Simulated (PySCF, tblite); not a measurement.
# C₅H₇NO₂S₂: geometry, infrared bands and NMR shifts

What infrared bands and NMR shifts should C₅H₇NO₂S₂ (`C=NC1=CSCS(=O)(=O)C1`) show?

Programs: tblite 0.8.0 and PySCF 2.14.0, with density-fitted response routines of our own. Each step states its level of theory. These are calculated values for one molecule in the gas phase, unless marked as measured. Atoms count from 0, in the outputs and in this text.

### Step 1. Starting geometry

17 atoms, charge 0, multiplicity 1; geometry from: force field or distance geometry start.

Bonds of the start (Å): C0–N1 1.30, N1–C2 1.37, C2–C3 1.33, C3–S4 1.73, S4–C5 1.81, C5–S6 1.78, S6–O7 1.45, S6–O8 1.46, S6–C9 1.76, C9–C2 1.52, C0–H10 1.11, C0–H11 1.09, C3–H12 1.10, C5–H13 1.09, C5–H14 1.09, C9–H15 1.10, C9–H16 1.09.

### Step 2. Relaxing the molecule with GFN2-xTB

Job settings and geometry (Å):

```
{"job": {"kind": "relax", "xc": "GFN2-xTB", "basis": "xTB"}, "charge": 0, "multiplicity": 1}
C      2.835300     0.626300     0.023300
N      2.147900    -0.161800    -0.751200
C      0.852700    -0.373100    -0.346400
C      0.574400    -1.396300     0.461800
S     -0.945500    -1.921500     1.105500
C     -2.130700    -0.830400     0.282500
S     -1.573900     0.839800     0.013500
O     -2.564500     1.507300    -0.801100
O     -1.161500     1.424400     1.281000
C     -0.146300     0.578500    -0.982100
H      2.407100     1.117200     0.921700
H      3.876600     0.843700    -0.211700
H      1.415300    -2.005800     0.809300
H     -3.032000    -0.773800     0.885900
H     -2.395600    -1.235200    -0.690200
H      0.298600     1.571600    -1.122500
H     -0.464900     0.201000    -1.956400
```

The run is started by

```
OMP_NUM_THREADS=1 python probes_run.py task.json out
```

One launch serves the whole session: the jobs run in the order shown.

Output:

```text
step      E/eV     max force
  0    -863.46377    3.832
  1    -863.56558    3.403
  2    -863.63522    0.703
  3    -863.64961    0.370
  4    -863.66620    0.337
  5    -863.67451    0.346
  6    -863.68412    0.242
  7    -863.68916    0.216
  8    -863.69445    0.253
  9    -863.70009    0.292
 10    -863.70476    0.248
 11    -863.70782    0.126
 12    -863.71033    0.139
 13    -863.71382    0.203
 14    -863.71945    0.284
 15    -863.72677    0.270
 16    -863.73332    0.182
 17    -863.73928    0.164
 18    -863.74521    0.186
 19    -863.74993    0.193
 20    -863.75397    0.163
 21    -863.75722    0.113
 22    -863.75970    0.121
 23    -863.76186    0.142
 24    -863.76445    0.122
 25    -863.76799    0.184
 26    -863.77223    0.218
 27    -863.77669    0.161
 28    -863.78077    0.176
 29    -863.78450    0.177
 30    -863.78903    0.158
 31    -863.79419    0.188
 32    -863.79883    0.188
 33    -863.80273    0.244
 34    -863.80743    0.146
 35    -863.81308    0.136
 36    -863.81763    0.174
 37    -863.82355    0.160
 38    -863.82789    0.190
 39    -863.83305    0.222
 40    -863.83798    0.190
 41    -863.84301    0.196
 42    -863.84931    0.224
 43    -863.85375    0.198
 44    -863.85851    0.167
 45    -863.86233    0.179
 46    -863.86543    0.147
 47    -863.86790    0.111
 48    -863.86981    0.125
 49    -863.87176    0.146
 50    -863.87355    0.114
 51    -863.87597    0.077
 52    -863.87690    0.071
 53    -863.87829    0.078
 54    -863.87896    0.075
 55    -863.87963    0.064
 56    -863.88024    0.055
 57    -863.88093    0.057
 58    -863.88154    0.066
 59    -863.88207    0.058
 60    -863.88252    0.054
 61    -863.88292    0.049
 62    -863.88324    0.039
 63    -863.88348    0.042
 64    -863.88370    0.048
 65    -863.88396    0.046
 66    -863.88428    0.046
 67    -863.88465    0.051
 68    -863.88498    0.057
 69    -863.88521    0.057
 70    -863.88542    0.047
 71    -863.88567    0.037
 72    -863.88597    0.033
 73    -863.88624    0.035
 74    -863.88641    0.028
 75    -863.88653    0.029
 76    -863.88665    0.031
 77    -863.88678    0.029
 78    -863.88689    0.021
 79    -863.88697    0.020
 80    -863.88704    0.018
 81    -863.88712    0.021
 82    -863.88722    0.025
 83    -863.88732    0.021
 84    -863.88738    0.018
 85    -863.88743    0.016
 86    -863.88748    0.018
 87    -863.88754    0.023
 88    -863.88762    0.022
 89    -863.88771    0.029
 90    -863.88782    0.032
 91    -863.88796    0.031
 92    -863.88813    0.037
 93    -863.88828    0.032
 94    -863.88839    0.033
 95    -863.88849    0.033
 96    -863.88863    0.032
 97    -863.88889    0.032
 98    -863.88956    0.049
 99    -863.88980    0.149
100    -863.89114    0.181
101    -863.89279    0.097
102    -863.89347    0.179
103    -863.89487    0.179
104    -863.89691    0.073
105    -863.89981    0.160
106    -863.90224    0.202
107    -863.90563    0.133
108    -863.90716    0.241
109    -863.90899    0.216
110    -863.91216    0.149
111    -863.91503    0.155
112    -863.91783    0.173
113    -863.92363    0.159
114    -863.92854    0.200
115    -863.93486    0.257
116    -863.93748    0.310
117    -863.94319    0.156
118    -863.94557    0.193
119    -863.94850    0.151
120    -863.95080    0.192
121    -863.95259    0.085
122    -863.95386    0.113
123    -863.95535    0.103
124    -863.95633    0.062
125    -863.95701    0.054
126    -863.95741    0.062
127    -863.95772    0.033
128    -863.95799    0.032
129    -863.95817    0.024
130    -863.95827    0.021
131    -863.95837    0.021
132    -863.95846    0.021
133    -863.95857    0.025
134    -863.95865    0.023
135    -863.95874    0.024
136    -863.95884    0.026
137    -863.95894    0.029
138    -863.95905    0.031
139    -863.95915    0.025
140    -863.95925    0.023
141    -863.95937    0.025
142    -863.95950    0.025
143    -863.95964    0.023
144    -863.95975    0.021
145    -863.95984    0.023
146    -863.95991    0.022
147    -863.95995    0.016
148    -863.95998    0.011
149    -863.96000    0.011
150    -863.96002    0.010
151    -863.96003    0.007
```

The steps of the relaxation: (not every step is listed)

| step | energy from step 0 (eV) | largest force (eV/Å) |
| --- | --- | --- |
| 0 | 0.0000 | 3.8315 |
| 1 | -0.1018 | 3.4034 |
| 2 | -0.1715 | 0.7030 |
| 3 | -0.1858 | 0.3695 |
| 4 | -0.2024 | 0.3367 |
| 5 | -0.2107 | 0.3458 |
| 6 | -0.2204 | 0.2418 |
| 7 | -0.2254 | 0.2161 |
| 8 | -0.2307 | 0.2526 |
| 21 | -0.2935 | 0.1126 |
| 34 | -0.3437 | 0.1457 |
| 47 | -0.4041 | 0.1105 |
| 60 | -0.4188 | 0.0544 |
| 73 | -0.4225 | 0.0348 |
| 86 | -0.4237 | 0.0185 |
| 99 | -0.4260 | 0.1487 |
| 112 | -0.4541 | 0.1731 |
| 125 | -0.4932 | 0.0541 |
| 138 | -0.4953 | 0.0309 |
| 146 | -0.4961 | 0.0220 |
| 147 | -0.4962 | 0.0164 |
| 148 | -0.4962 | 0.0114 |
| 149 | -0.4962 | 0.0112 |
| 150 | -0.4963 | 0.0100 |
| 151 | -0.4963 | 0.0068 |

Close pairs (by a distance rule), those that changed most:

| bond | before (Å) | after (Å) | change (Å) |
| --- | --- | --- | --- |
| S6–C9 | 1.760 | 1.832 | +0.072 |
| C5–S6 | 1.781 | 1.842 | +0.061 |
| C0–N1 | 1.301 | 1.257 | -0.045 |
| C2–C9 | 1.519 | 1.481 | -0.038 |
| S6–O8 | 1.455 | 1.435 | -0.020 |
| C3–S4 | 1.732 | 1.752 | +0.020 |
| C0–H10 | 1.110 | 1.091 | -0.019 |
| C3–H12 | 1.095 | 1.076 | -0.019 |

The end geometry stands in the next job.

### Step 3. Harmonic vibrations with GFN2-xTB

Job settings and geometry (Å):

```
{"job": {"kind": "ir", "xc": "GFN2-xTB", "basis": "xTB"}, "charge": 0, "multiplicity": 1}
C      2.748805     0.636779     0.526752
N      2.079086     0.427498    -0.515596
C      0.861218    -0.199817    -0.543569
C      0.605343    -1.363579     0.082534
S     -0.967004    -2.122498    -0.067525
C     -2.009802    -0.771831     0.520648
S     -1.529709     0.860801    -0.185138
O     -2.653080     1.402444    -0.893121
O     -0.968465     1.633777     0.885844
C     -0.192553     0.440679    -1.364500
H      2.395120     0.419410     1.535240
H      3.725795     1.083927     0.419401
H      1.354902    -1.917744     0.620951
H     -1.918791    -0.669611     1.598193
H     -3.033250    -0.972973     0.222898
H      0.144233     1.358941    -1.834137
H     -0.648847    -0.234171    -2.085996
```

Output:

```text
mode    cm-1     km/mol
  1      46.1      7.56
  2      70.0      3.77
  3     127.1     15.46
  4     187.1      1.87
  5     227.5     11.01
  6     251.1      6.46
  7     272.7      3.10
  8     297.6      4.79
  9     314.0      2.13
 10     374.5     54.18
 11     407.9      0.65
 12     439.6     49.32
 13     504.6     50.09
 14     556.7     20.48
 15     638.7     28.37
 16     684.2      9.40
 17     725.8     71.34
 18     732.5     46.70
 19     759.2     66.90
 20     781.5      8.83
 21     815.6      4.61
 22     828.7      6.68
 23     934.5     31.48
 24     968.8      9.63
 25    1007.3      5.53
 26    1025.3      3.07
 27    1087.5     70.93
 28    1115.5     16.28
 29    1123.4      5.13
 30    1140.3    316.93
 31    1173.2     63.87
 32    1264.7    438.07
 33    1273.1     13.71
 34    1374.1      4.67
 35    1398.4     14.34
 36    1411.7      6.64
 37    1565.2     15.70
 38    1721.3     20.68
 39    2938.6     44.26
 40    2992.1      2.01
 41    3009.2      0.08
 42    3045.6      1.02
 43    3049.5      0.21
 44    3081.5      6.22
 45    3109.5      6.20
```

Which atoms move in the most intense modes:

| cm⁻¹ | km/mol | atoms |
| --- | --- | --- |
| 374 | 54.2 | O8 27 %, O7 18 %, S6 15 %, C9 10 % |
| 505 | 50.1 | S6 18 %, N1 17 %, O8 16 %, O7 14 % |
| 726 | 71.3 | H12 28 %, S6 14 %, C2 12 % |
| 759 | 66.9 | H12 23 %, C5 19 %, C9 15 %, S6 15 % |
| 1088 | 70.9 | H13 29 %, H14 22 %, O7 12 %, O8 11 % |
| 1140 | 316.9 | O8 27 %, O7 21 %, S6 20 % |
| 1173 | 63.9 | H12 44 %, N1 15 %, C3 12 % |
| 1265 | 438.1 | S6 44 %, O7 29 %, O8 26 % |

### Step 4. Shielding tensors: PBE0/pcSseg-1

Settings changed since step 3:

```diff
@@ -1,2 +1,2 @@
-{"job": {"kind": "ir", "xc": "GFN2-xTB", "basis": "xTB"}, "charge": 0, "multiplicity": 1}
+{"job": {"kind": "nmr", "xc": "PBE0", "basis": "pcSseg-1"}, "charge": 0, "multiplicity": 1}
 C      2.748805     0.636779     0.526752
```

Method: GIAO PBE0/pcSseg-1 NMR shielding, non-relativistic, gas phase.

Output:

```text
coarse grid: 16256 points
cycle   1  E = -1195.0741128051  dE =  2.444e+00  |g| = 1.152e+00  |ddm| = 4.297e+00
cycle   2  E = -1194.3699407406  dE =  7.042e-01  |g| = 2.261e+00  |ddm| = 2.979e+00
cycle   3  E = -1195.3122208354  dE = -9.423e-01  |g| = 1.701e-01  |ddm| = 2.188e+00
cycle   4  E = -1195.3174635645  dE = -5.243e-03  |g| = 9.361e-02  |ddm| = 2.509e-01
cycle   5  E = -1195.3194792973  dE = -2.016e-03  |g| = 2.724e-02  |ddm| = 9.897e-02
cycle   6  E = -1195.3196313309  dE = -1.520e-04  |g| = 8.946e-03  |ddm| = 2.654e-02
cycle   7  E = -1195.3196477582  dE = -1.643e-05  |g| = 2.838e-03  |ddm| = 9.488e-03
cycle   8  E = -1195.3196495173  dE = -1.759e-06  |g| = 9.047e-04  |ddm| = 3.533e-03
final grid: 150544 points
cycle   9  E = -1195.4038905532  dE = -2.870e-05  |g| = 1.293e-02  |ddm| = 3.801e-02
cycle  10  E = -1195.4038370304  dE =  5.352e-05  |g| = 2.044e-02  |ddm| = 3.073e-02
cycle  11  E = -1195.4039251434  dE = -8.811e-05  |g| = 3.219e-03  |ddm| = 2.030e-02
cycle  12  E = -1195.4039272750  dE = -2.132e-06  |g| = 3.825e-04  |ddm| = 2.666e-03
cycle  13  E = -1195.4039272931  dE = -1.807e-08  |g| = 2.579e-04  |ddm| = 5.491e-04
cycle  14  E = -1195.4039273080  dE = -1.489e-08  |g| = 4.626e-05  |ddm| = 2.850e-04
cycle  15  E = -1195.4039273085  dE = -4.954e-10  |g| = 1.459e-05  |ddm| = 7.657e-05
converged SCF energy = -1195.4039273085

GIAO shielding tensors (ppm)
atom      isotropic    diamagn.    paramagn.     s11        s22        s33       span
  0 C       31.748     256.010    -224.262    -46.302     12.595    128.952    175.254
  1 N     -133.836     329.487    -463.324   -434.922   -159.865    193.278    628.200
  2 C       26.905     257.822    -230.918    -82.896     36.222    127.388    210.284
  3 C       80.796     258.109    -177.313     13.219     73.375    155.796    142.577
  4 S      499.720    1055.942    -556.221    394.644    432.954    671.563    276.918
  5 C      128.240     258.121    -129.882     93.336    129.339    162.044     68.708
  6 S      153.653    1050.487    -896.834     43.034    180.418    237.506    194.472
  7 O       86.956     395.275    -308.320     36.618     82.463    141.786    105.168
  8 O       97.974     403.661    -305.686     36.114    103.293    154.516    118.402
  9 C      125.037     255.713    -130.677     99.544    117.167    158.399     58.855
 10 H       24.219      32.708      -8.489     21.330     24.340     26.987      5.656
 11 H       24.602      27.990      -3.388     22.730     24.494     26.583      3.853
 12 H       26.023      32.681      -6.658     22.075     26.695     29.299      7.223
 13 H       28.268      30.985      -2.717     23.639     27.462     33.702     10.063
 14 H       28.332      29.619      -1.287     24.728     27.305     32.964      8.237
 15 H       27.835      30.886      -3.051     24.871     27.350     31.283      6.412
 16 H       27.614      30.408      -2.793     24.498     26.348     31.997      7.499
```

Run time: 52 s. Hardware: 1 thread of Intel Xeon Platinum 8375C at 2.90GHz, shared host; peak memory 0.99 GiB.

The references, computed at this level on geometries of the same kind, shield at (ppm): 1H TMS 31.72, 13C TMS 186.9, 15N NH3 267.7, 17O H2O 336.1, 33S CS2 504. Their shielding less the atom's gives the shift. The references are single molecules in the gas phase, so shifts against H2O, NH3 or PH3 are not on the usual liquid scales. Atoms listed in one row are averaged.

| atoms | environment | σ (ppm) | δ (ppm) | δ scaled to CDCl3 |
| --- | --- | --- | --- | --- |
| C2 | fully substituted alkene carbon | 26.9 | 160.0 | 154.3 |
| C0 | C=N carbon | 31.7 | 155.2 | 149.5 |
| C3 | alkene CH | 80.8 | 106.1 | 97.3 |
| C9 | allylic sp3 CH2 bonded to S | 125.0 | 61.9 | 54.1 |
| C5 | sp3 CH2 bonded to 2 S | 128.2 | 58.7 | 46.5 |
| H10 | hydrogen on a C=N carbon | 24.22 | 7.50 | 7.17 |
| H11 | hydrogen on a C=N carbon | 24.60 | 7.11 | 6.81 |
| H12 | hydrogen on an alkene CH | 26.02 | 5.69 | 5.47 |
| H15, H16 | hydrogen on an allylic sp3 CH2 bonded to S | 27.72 | 3.99 | 3.87 |
| H13, H14 | hydrogen on an sp3 CH2 bonded to 2 S | 28.30 | 3.42 | 3.33 |
| N1 | imine nitrogen | -133.8 | 401.6 | – |
| S6 | sulfone sulfur | 154 | 350 | – |
| S4 | sulfide sulfur | 500 | 4 | – |
| O7, O8 | S=O oxygen | 92.5 | 243.6 | – |

The scaled column applies a straight-line fit of computed shieldings to shifts measured in CDCl3, with any fitted terms for Cl, Br or S neighbours (root-mean-square error 0.16 ppm for H, 1.9 ppm for C).

The run also stored atomic charges by several schemes (e):

| atoms | Mulliken | IAO | Hirshfeld | ESP fit |
| --- | --- | --- | --- | --- |
| C0 | 0.04 | -0.10 | 0.03 | 0.22 |
| N1 | -0.39 | -0.23 | -0.12 | -0.53 |
| C2 | 0.03 | 0.11 | 0.04 | 0.37 |
| C3 | -0.19 | -0.34 | -0.09 | -0.24 |
| S4 | 0.08 | 0.18 | 0.05 | -0.09 |
| C5 | -0.41 | -0.57 | -0.09 | -0.43 |
| S6 | 0.97 | 1.97 | 0.51 | 1.02 |
| O7, O8 | -0.53 | -0.89 | -0.32 | -0.53 |
| C9 | -0.25 | -0.47 | -0.08 | -0.29 |

Mayer bond orders: C0–N1 1.90, N1–C2 1.13, C2–C3 1.66, C3–S4 1.07, S4–C5 0.99, C5–S6 0.80, S6–O7 1.74, S6–O8 1.72, S6–C9 0.85, C9–C2 1.03.

Ring of atoms C2, C3, S4, C5, S6, C9: NICS(0) -4.8, NICS(1) -4.6, NICS(1)zz -2.2 ppm.

### Step 5. What came out

```
                                 quantity                                value
strongest single infrared mode (GFN2-xTB)                1265 cm⁻¹, 438 km/mol
             zero-point energy (GFN2-xTB)                        72.7 kcal/mol
   13C shifts against TMS (PBE0/pcSseg-1)  160.0, 155.2, 106.1, 61.9, 58.7 ppm
    1H shifts against TMS (PBE0/pcSseg-1)     7.50, 7.11, 5.69, 3.99, 3.42 ppm
   15N shifts against NH3 (PBE0/pcSseg-1)                            401.6 ppm
   33S shifts against CS2 (PBE0/pcSseg-1)                           350, 4 ppm
   17O shifts against H2O (PBE0/pcSseg-1)                            243.6 ppm
```

What this shows: Over 151 steps the energy fell by 0.496 eV; of the bonded pairs, S6–C9 changed most, 1.760 to 1.832 Å. All 45 modes are real, so the xTB geometry is a minimum. The strongest single mode, at 1265 cm⁻¹, has its largest shares on S6, O7 and O8 (the list is cut at 3 atoms). GFN2-xTB is a fitted tight-binding method: band positions and strengths are rough. Its intensities can rank the bands wrongly. At PBE0/pcSseg-1: The widest tensor belongs to N1: span 628 ppm, with a paramagnetic part of -463 ppm.
